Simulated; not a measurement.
# Monolayer Zr2NO2 (M2XT2-fcc type, a generated structure): relaxation and tunnelling images, part 2 of 3

Aim: relax monolayer Zr2NO2 (M2XT2-fcc type, a generated structure), then simulate its STM images at several biases.

DFT PBE+D3(BJ), scalar-relativistic, plane waves, PAW. The steps go on from the part before.

### 4 Relaxing the atoms

Input file input.yaml:

```yaml
crystal:
  lattice:
    - [3.2432850282, 0.0, 0.0]
    - [-1.6216425141, 2.8087672262, 0.0]
    - [0.0, 0.0, 22.6607302683]
  atoms:
    - { symbol: Zr, position: [0.3333333333, 0.6666666667, 0.5596575192] }
    - { symbol: Zr, position: [0.6666666667, 0.3333333333, 0.4403424812] }
    - { symbol: "N", position: [0.0, 0.0, 0.4999999997] }
    - { symbol: O, position: [0.6666666667, 0.3333333333, 0.6028371596] }
    - { symbol: O, position: [0.3333333333, 0.6666666667, 0.3971628404] }
basis:
  ecutwfc: 420.0
  fft_grid_basis: typed
kpoints:
  mp_grid: { grid: [9, 9, 1] }
hamiltonian:
  xc: pbe
  dispersion: d3bj
  pseudopotentials: { kind: paw }
scf:
  occupations: { method: gaussian, width: 0.05 }
output:
  forces: true
  eigenvalues: true
efield:
  axis: 3
  dipole_correction: true
  ramp_width: 0.04
relax:
  adjacent_minimum: "off"
  f_tol: 0.04
  max_steps: 40
```

Command:

```bash
dft run input.yaml --threads 1 --pin off --max-ram 2211MiB --backend cpu --events-out ev --progress --plain --runs-dir out
```

Output:

```text
Warning: RAYON_NUM_THREADS=1 ignored (pool sized by the plan → 1); use --threads N
Engine: dft, aarch64-unknown-linux-gnu
Pseudopotentials: kind: paw
Pseudopotential: Zr, paw, valence charge 12, recommended cutoff 420 eV (normal), Zr.paw
Pseudopotential: N, paw, valence charge 5, recommended cutoff 420 eV (normal), N.paw
Pseudopotential: O, paw, valence charge 6, recommended cutoff 420 eV (normal), O.paw
Functional definition: PBE
  parameter kappa = 0.804
  parameter beta = 0.06672455060314922
  exchange = pbe_x(kappa = kappa, mu = beta*pi^2/3)
  correlation = pbe_c(beta = beta)
Crystal: 5 atoms, lattice volume = 206.431 Å³
Basis set: ecut = 420 eV, 4143 PW (Γ), exchange–correlation on 48×48×320 points (8 copies of the dense FFT grid, shifted against one another)
Bands: 26, of which v1, the nominal top of the filled ones, is band 21 counted from 1 (20 counted from 0)
Symmetry: 6 space group operations
k-points: 12 of 81 (time reversal used)
Non-local potential: Zr, projectors of the file, l = 0: 3, l = 1: 2, l = 2: 2, l = 3: 2
Non-local potential: N, projectors of the file, l = 0: 2, l = 1: 2, l = 2: 1
Non-local potential: O, projectors of the file, l = 0: 2, l = 1: 2, l = 2: 1
PAW form: soft (Blöchl's): semilocal exchange-correlation on the pseudo side does not see the compensation charge
PAW one-centre angular grid: Zr, 590 points (default); XC on 64 Gauss nodes
PAW one-centre angular grid: N, 110 points (default); XC on 64 Gauss nodes
PAW one-centre angular grid: O, 110 points (default); XC on 64 Gauss nodes
Initial density: superposition of atomic densities (neutral atoms: chi_scale 0, normalization atom), corrected by the library's trained network
Initial wavefunctions: pseudopotential atomic-orbital guess
Functional: x = pbe(κ = 0.804, μ = 0.2195149727645171), c = pbe(β = 0.06672455060314922)
SCF iter   1: F=—  HF=-9895.351049 eV  |F-HF|=—  |Δ(HF+E_count)|=         —  Δρ=2.97e-3  dr2=1.69e-2  ethr=1.77e-3  p=0.000 e·Å  D=4.72e-9 V/Å  ΔV_dip=-0.00 eV  dr2_dipole=1.37e-11  V_vac-E_F(+/−)=5.04/5.04 eV  ⟨swp⟩=8.0  Hψ=1588  notcnv=0
efield: sawtooth ramp at fractional position 0.9800 (placed from the atoms, in the widest stretch of the axis that holds none; the zero of the levels goes with the place), width 0.0400; the density the first Hamiltonian is built on has a dipole p = 0.000 e·Å; the dipole correction subtracts the counter field D = 4.72e-9 V/Å, which shifts the + side's vacuum level by -0.00 eV against the − side's; the planar-averaged density in the ramp window peaks in size at 2.5e-6 e/Å³
preconditioner: auto → LDOS  [insulator: Δε(μ)=0.145 eV  Ē_g=10.140 eV  σ=0.050 eV  W_gap=0.62  n_scr=14 (ndim 8)  ℏωp=12.9 eV  f_vac=0.674  D(μ)=3.18/eV (n_scr^D=12)  ε∞_Penn≈2.6  β→1.0]
SCF iter   2: F=—  HF=-9895.350608 eV  |F-HF|=—  |Δ(HF+E_count)|=   4.41e-4  Δρ=1.54e-3  dr2=3.29e-3  ethr=4.13e-5  p=0.000 e·Å  D=2.25e-6 V/Å  ΔV_dip=-0.00 eV  dr2_dipole=1.44e-10  V_vac-E_F(+/−)=4.81/4.81 eV  ⟨swp⟩=2.7  Hψ=757  notcnv=0  defer=14
SCF iter   3: F=—  HF=-9895.350091 eV  |F-HF|=—  |Δ(HF+E_count)|=   5.17e-4  Δρ=3.96e-4  dr2=3.45e-4  ethr=8.02e-6  p=0.000 e·Å  D=1.33e-6 V/Å  ΔV_dip=-0.00 eV  dr2_dipole=4.24e-11  V_vac-E_F(+/−)=4.84/4.84 eV  ⟨swp⟩=2.3  Hψ=548  notcnv=0  defer=14
iter 4 did not close the SCF: its close was put off for the readings that it lacked (scf_convergence_deferred on its scf_iter line)
SCF iter   4: F=-9895.350071 eV  HF=-9895.350072 eV  |F-HF|=1.37e-6  |Δ(HF+E_count)|=   1.90e-5  Δρ=7.89e-5  dr2=1.55e-5  ethr=8.42e-7  p=-0.000 e·Å  D=-1.73e-7 V/Å  ΔV_dip=0.00 eV  dr2_dipole=3.95e-12  V_vac-E_F(+/−)=4.83/4.83 eV  ⟨swp⟩=2.6  Hψ=508  notcnv=0  defer=14
iter 5 did not close the SCF: its close was put off for the readings that it lacked (scf_convergence_deferred on its scf_iter line)
SCF iter   5: F=-9895.350080 eV  HF=-9895.350079 eV  |F-HF|=6.65e-7  |Δ(HF+E_count)|=   6.55e-6  Δρ=1.95e-5  dr2=6.87e-7  ethr=3.77e-8  p=0.000 e·Å  D=3.93e-8 V/Å  ΔV_dip=-0.00 eV  dr2_dipole=1.25e-13  V_vac-E_F(+/−)=4.83/4.83 eV  ⟨swp⟩=2.2  Hψ=480  notcnv=0  defer=14
SCF iter   6: F=-9895.350080 eV  HF=-9895.350080 eV  |F-HF|=1.67e-7  |Δ(HF+E_count)|=   7.83e-7  Δρ=4.30e-6  dr2=2.52e-8  ethr=1.67e-9  p=-0.000 e·Å  D=-9.20e-8 V/Å  ΔV_dip=0.00 eV  dr2_dipole=2.72e-13  V_vac-E_F(+/−)=4.83/4.83 eV  ⟨swp⟩=7.9  Hψ=1345  notcnv=0
SCF 1 converged in 6 iterations: F = -9895.350080 eV  dr2 = 2.52e-8
relax step   1: F+E_penalty+E_count = -9895.35007990 eV  Δ(F+E_penalty+E_count) = +0.000e0 eV  max|allowed force component| = 8.740e-2 eV/Å  Δτ_max = 0.0000 Å  (6 SCF iters, dr2 threshold 4.00e-5 eV, accepted)
Initial density: handed on by an earlier stage of this run
Initial wavefunctions: those handed on with the density
iter 1 solved again at ethr=8.75e-7 eV; its pass at ethr=3.10e-3 eV (dr2=3.59e-4 eV) is discarded
SCF iter   1: F=—  HF=-9895.350486 eV  |F-HF|=—  |Δ(HF+E_count)|=         —  Δρ=3.11e-4  dr2=3.36e-4  ethr=8.75e-7  p=-0.000 e·Å  D=-9.20e-8 V/Å  ΔV_dip=0.00 eV  dr2_dipole=2.95e-14  V_vac-E_F(+/−)=4.85/4.85 eV  ⟨swp⟩=2.0  Hψ=1016  notcnv=0  defer=1
efield: sawtooth ramp at fractional position 0.9800 (handed on by an earlier solve), width 0.0400; the density the first Hamiltonian is built on has a dipole p = -0.000 e·Å; the dipole correction subtracts the counter field D = -9.20e-8 V/Å, which shifts the + side's vacuum level by +0.00 eV against the − side's; the planar-averaged density in the ramp window peaks in size at 2.7e-7 e/Å³
preconditioner: auto → LDOS  [insulator: Δε(μ)=0.143 eV  Ē_g=10.126 eV  σ=0.050 eV  W_gap=0.62  n_scr=14 (ndim 8)  ℏωp=12.9 eV  f_vac=0.675  D(μ)=3.18/eV (n_scr^D=12)  ε∞_Penn≈2.6  β→1.0]
SCF iter   2: F=—  HF=-9895.350360 eV  |F-HF|=—  |Δ(HF+E_count)|=   1.26e-4  Δρ=2.45e-4  dr2=8.70e-5  ethr=8.20e-7  p=0.000 e·Å  D=3.20e-8 V/Å  ΔV_dip=-0.00 eV  dr2_dipole=9.96e-14  V_vac-E_F(+/−)=4.89/4.89 eV  ⟨swp⟩=3.0  Hψ=667  notcnv=0  defer=1
SCF iter   3: F=—  HF=-9895.350327 eV  |F-HF|=—  |Δ(HF+E_count)|=   3.32e-5  Δρ=3.33e-5  dr2=6.56e-6  ethr=2.12e-7  p=-0.000 e·Å  D=-5.46e-9 V/Å  ΔV_dip=0.00 eV  dr2_dipole=2.62e-14  V_vac-E_F(+/−)=4.89/4.89 eV  ⟨swp⟩=2.0  Hψ=447  notcnv=0  defer=1
SCF iter   4: F=—  HF=-9895.350329 eV  |F-HF|=—  |Δ(HF+E_count)|=   1.90e-6  Δρ=1.82e-5  dr2=8.10e-7  ethr=1.60e-8  p=0.000 e·Å  D=4.71e-9 V/Å  ΔV_dip=-0.00 eV  dr2_dipole=2.11e-15  V_vac-E_F(+/−)=4.89/4.89 eV  ⟨swp⟩=2.8  Hψ=595  notcnv=0  defer=1
SCF iter   5: F=-9895.350329 eV  HF=-9895.350329 eV  |F-HF|=1.94e-7  |Δ(HF+E_count)|=   3.52e-7  Δρ=3.24e-6  dr2=3.13e-8  ethr=2.44e-10  p=0.000 e·Å  D=7.29e-9 V/Å  ΔV_dip=-0.00 eV  dr2_dipole=9.97e-14  V_vac-E_F(+/−)=4.89/4.89 eV  ⟨swp⟩=9.2  Hψ=1760  notcnv=0
SCF 2 converged in 5 iterations: F = -9895.350329 eV  dr2 = 3.13e-8
relax step   2: F+E_penalty+E_count = -9895.35032921 eV  Δ(F+E_penalty+E_count) = -2.493e-4 eV  max|allowed force component| = 5.134e-2 eV/Å  Δτ_max = 0.0032 Å  (5 SCF iters, accepted)
SCF iter   1: F=—  HF=-9895.350454 eV  |F-HF|=—  |Δ(HF+E_count)|=         —  Δρ=1.39e-4  dr2=2.99e-5  ethr=2.55e-6  p=0.000 e·Å  D=7.29e-9 V/Å  ΔV_dip=-0.00 eV  dr2_dipole=5.97e-14  V_vac-E_F(+/−)=4.88/4.88 eV  ⟨swp⟩=2.0  Hψ=633  notcnv=0
efield: sawtooth ramp at fractional position 0.9800 (handed on by an earlier solve), width 0.0400; the density the first Hamiltonian is built on has a dipole p = 0.000 e·Å; the dipole correction subtracts the counter field D = 7.29e-9 V/Å, which shifts the + side's vacuum level by -0.00 eV against the − side's; the planar-averaged density in the ramp window peaks in size at 2.6e-7 e/Å³
preconditioner: auto → LDOS  [insulator: Δε(μ)=0.142 eV  Ē_g=10.124 eV  σ=0.050 eV  W_gap=0.62  n_scr=14 (ndim 8)  ℏωp=12.9 eV  f_vac=0.675  D(μ)=3.18/eV (n_scr^D=12)  ε∞_Penn≈2.6  β→1.0]
SCF iter   2: F=—  HF=-9895.350411 eV  |F-HF|=—  |Δ(HF+E_count)|=   4.28e-5  Δρ=6.14e-5  dr2=4.77e-6  ethr=7.29e-8  p=0.000 e·Å  D=2.73e-9 V/Å  ΔV_dip=-0.00 eV  dr2_dipole=5.44e-15  V_vac-E_F(+/−)=4.88/4.88 eV  ⟨swp⟩=3.3  Hψ=673  notcnv=0
SCF iter   3: F=—  HF=-9895.350413 eV  |F-HF|=—  |Δ(HF+E_count)|=   1.67e-6  Δρ=1.49e-5  dr2=4.15e-7  ethr=1.16e-8  p=-0.000 e·Å  D=-1.98e-9 V/Å  ΔV_dip=0.00 eV  dr2_dipole=1.92e-15  V_vac-E_F(+/−)=4.88/4.88 eV  ⟨swp⟩=2.5  Hψ=496  notcnv=0
SCF iter   4: F=-9895.350413 eV  HF=-9895.350413 eV  |F-HF|=3.76e-8  |Δ(HF+E_count)|=   9.88e-8  Δρ=2.66e-6  dr2=1.32e-8  ethr=2.44e-10  p=0.000 e·Å  D=2.70e-9 V/Å  ΔV_dip=-0.00 eV  dr2_dipole=9.94e-14  V_vac-E_F(+/−)=4.88/4.88 eV  ⟨swp⟩=9.8  Hψ=1566  notcnv=0
SCF 3 converged in 4 iterations: F = -9895.350413 eV  dr2 = 1.32e-8
relax step   3: F+E_penalty+E_count = -9895.35041281 eV  Δ(F+E_penalty+E_count) = -8.360e-5 eV  max|allowed force component| = 2.620e-3 eV/Å  Δτ_max = 0.0021 Å  (4 SCF iters, accepted)
SCF converged after 4 iterations
Free energy (F): -9895.350413 eV
Harris-Foulkes:  -9895.350413 eV  (|F-HF|=3.76e-8)
Internal energy: -9895.346438 eV  (E = F + TS)
E sigma→0 (E₀):  -9895.348425 eV
Entropy (-TS):   -0.003975 eV (-0.795 meV/atom)
Fermi energy:    0.846339 eV
Dipole field:    D = 0.000000 V/Å  (p = 0.000000 e·Å, saw-weighted, corrected)
Work function:   Φ+ = 4.8753 eV   Φ− = 4.8754 eV
Levels:          The Fermi level and band energies are counted from a zero that moves with the ramp; work functions are not
--- Per-component energies (eV) ---
  E_band       = -697.044759
  E_kinetic    = 1152.835124
  E_local      = -36516.411827  (includes V_loc(G=0)·N_el)
  E_nonlocal   = 294.967086
  E_hartree    = 17635.707289
  E_xc         = -535.056148
  E_vxc        = -651.867346  (∫ρ·V_xc dr)
  E_paw        = -6349.036066  (= ΣΔE_a)
  E_vpaw       = -247.987429  (= ΣTr[D̂ρ^β])
  E_aug_tail   = 0.005062  (compensation charges beyond the density's cutoff)
  E_efield     = 0.000000  (sawtooth field / dipole correction)
  E_vefield    = 0.000000  (∫n·V_field dr)
  E_ewald      = 14422.732937
  E_disp       = -1.089895  (pairwise vdW)
  E_smearing   = -0.003975  (= −TS)
  E_closure    = -0.000000  (closes the sum)
  Σ components = -9895.350413   (vs F -9895.350413, Δ=0.00e0)
--- Forces (eV/Å), atoms counted from 1 ---
  atom   1  Zr     0.00000000    -0.00000000    -0.00215594
  atom   2  Zr     0.00000000     0.00000000     0.00215596
  atom   3  N      0.00000000     0.00000000    -0.00000058
  atom   4  O      0.00000000    -0.00000000    -0.00261916
  atom   5  O      0.00000000     0.00000000     0.00261956
  max |Σ_I F_I| component: 1.58e-7 eV/Å
--- Band table (eV; the first three rows and the last of 12) ---
  k-point 0: bands = ["-49.1011", "-49.0416", "-27.5884", "-27.0880", "-26.8210", "-26.8210", "-26.7820", "-26.7820", "-18.2811", "-18.0916", "-14.1985", "-5.9625", "-5.3270", "-5.3270", "-4.5611", "-4.5611", "-4.4167", "-2.5873", "-2.1411", "-2.1411", "1.3848", "1.3848", "1.7064", "2.9977", "2.9977", "4.0170"]
  k-point 1: bands = ["-49.0879", "-49.0316", "-27.5460", "-27.1271", "-26.9225", "-26.8875", "-26.8507", "-26.7977", "-18.1742", "-18.0390", "-14.2460", "-5.8841", "-5.2627", "-5.1974", "-4.7128", "-4.4782", "-4.2097", "-2.7947", "-2.3919", "-2.3591", "1.1910", "1.7519", "1.8130", "3.0813", "3.2205", "3.8954"]
  k-point 2: bands = ["-49.0540", "-49.0067", "-27.4402", "-27.3496", "-27.2303", "-26.9422", "-26.9198", "-26.8421", "-17.9729", "-17.9386", "-14.2832", "-5.7834", "-5.0304", "-4.9125", "-4.7689", "-4.3013", "-4.1275", "-3.4982", "-2.7773", "-2.3874", "0.7154", "2.3089", "2.4321", "3.3824", "3.5194", "3.7603"]
  k-point 11: bands = ["-48.9588", "-48.9588", "-27.6363", "-27.6363", "-27.4887", "-27.2820", "-27.0136", "-27.0136", "-17.7317", "-17.7317", "-14.1239", "-5.1492", "-5.1492", "-4.8127", "-4.7627", "-4.0824", "-3.6395", "-3.6395", "-3.1766", "-3.1766", "1.8225", "2.4192", "2.4192", "3.4818", "3.9833", "3.9833"]
--- Relaxed structure (3 steps of the walk, 3 accepted, 0 SCFs on fresh bases) ---
  F+E_penalty+E_count = -9895.35041281 eV   max|allowed force component| = 2.620e-3 eV/Å
  atoms:
    - { symbol: Zr, position: [0.3333333333333333, 0.6666666666666666, 0.5596073449372563] }
    - { symbol: Zr, position: [0.6666666666666666, 0.3333333333333333, 0.44039265578085457] }
    - { symbol: N, position: [9.9470057419816e-32, 1.98940114839632e-31, 0.5000000005830315] }
    - { symbol: O, position: [0.6666666666666666, 0.3333333333333333, 0.6029995531710206] }
    - { symbol: O, position: [0.3333333333333333, 0.6666666666666666, 0.397000445627837] }
```

Run time: 20 s. Hardware: 1 thread of Arm Neoverse V1, shared host; peak memory 0.41 GiB.

Step by step:

| step | energy from step 1 (eV/cell) | largest force component (eV/Å) |
| --- | --- | --- |
| 1 | 0.0000 | 0.0874 |
| 2 | -0.0002 | 0.0513 |
| 3 | -0.0003 | 0.0026 |

Step 1 is the start.

From the log: work function 4.88 eV.

(Part 2 of 3 ends here.)
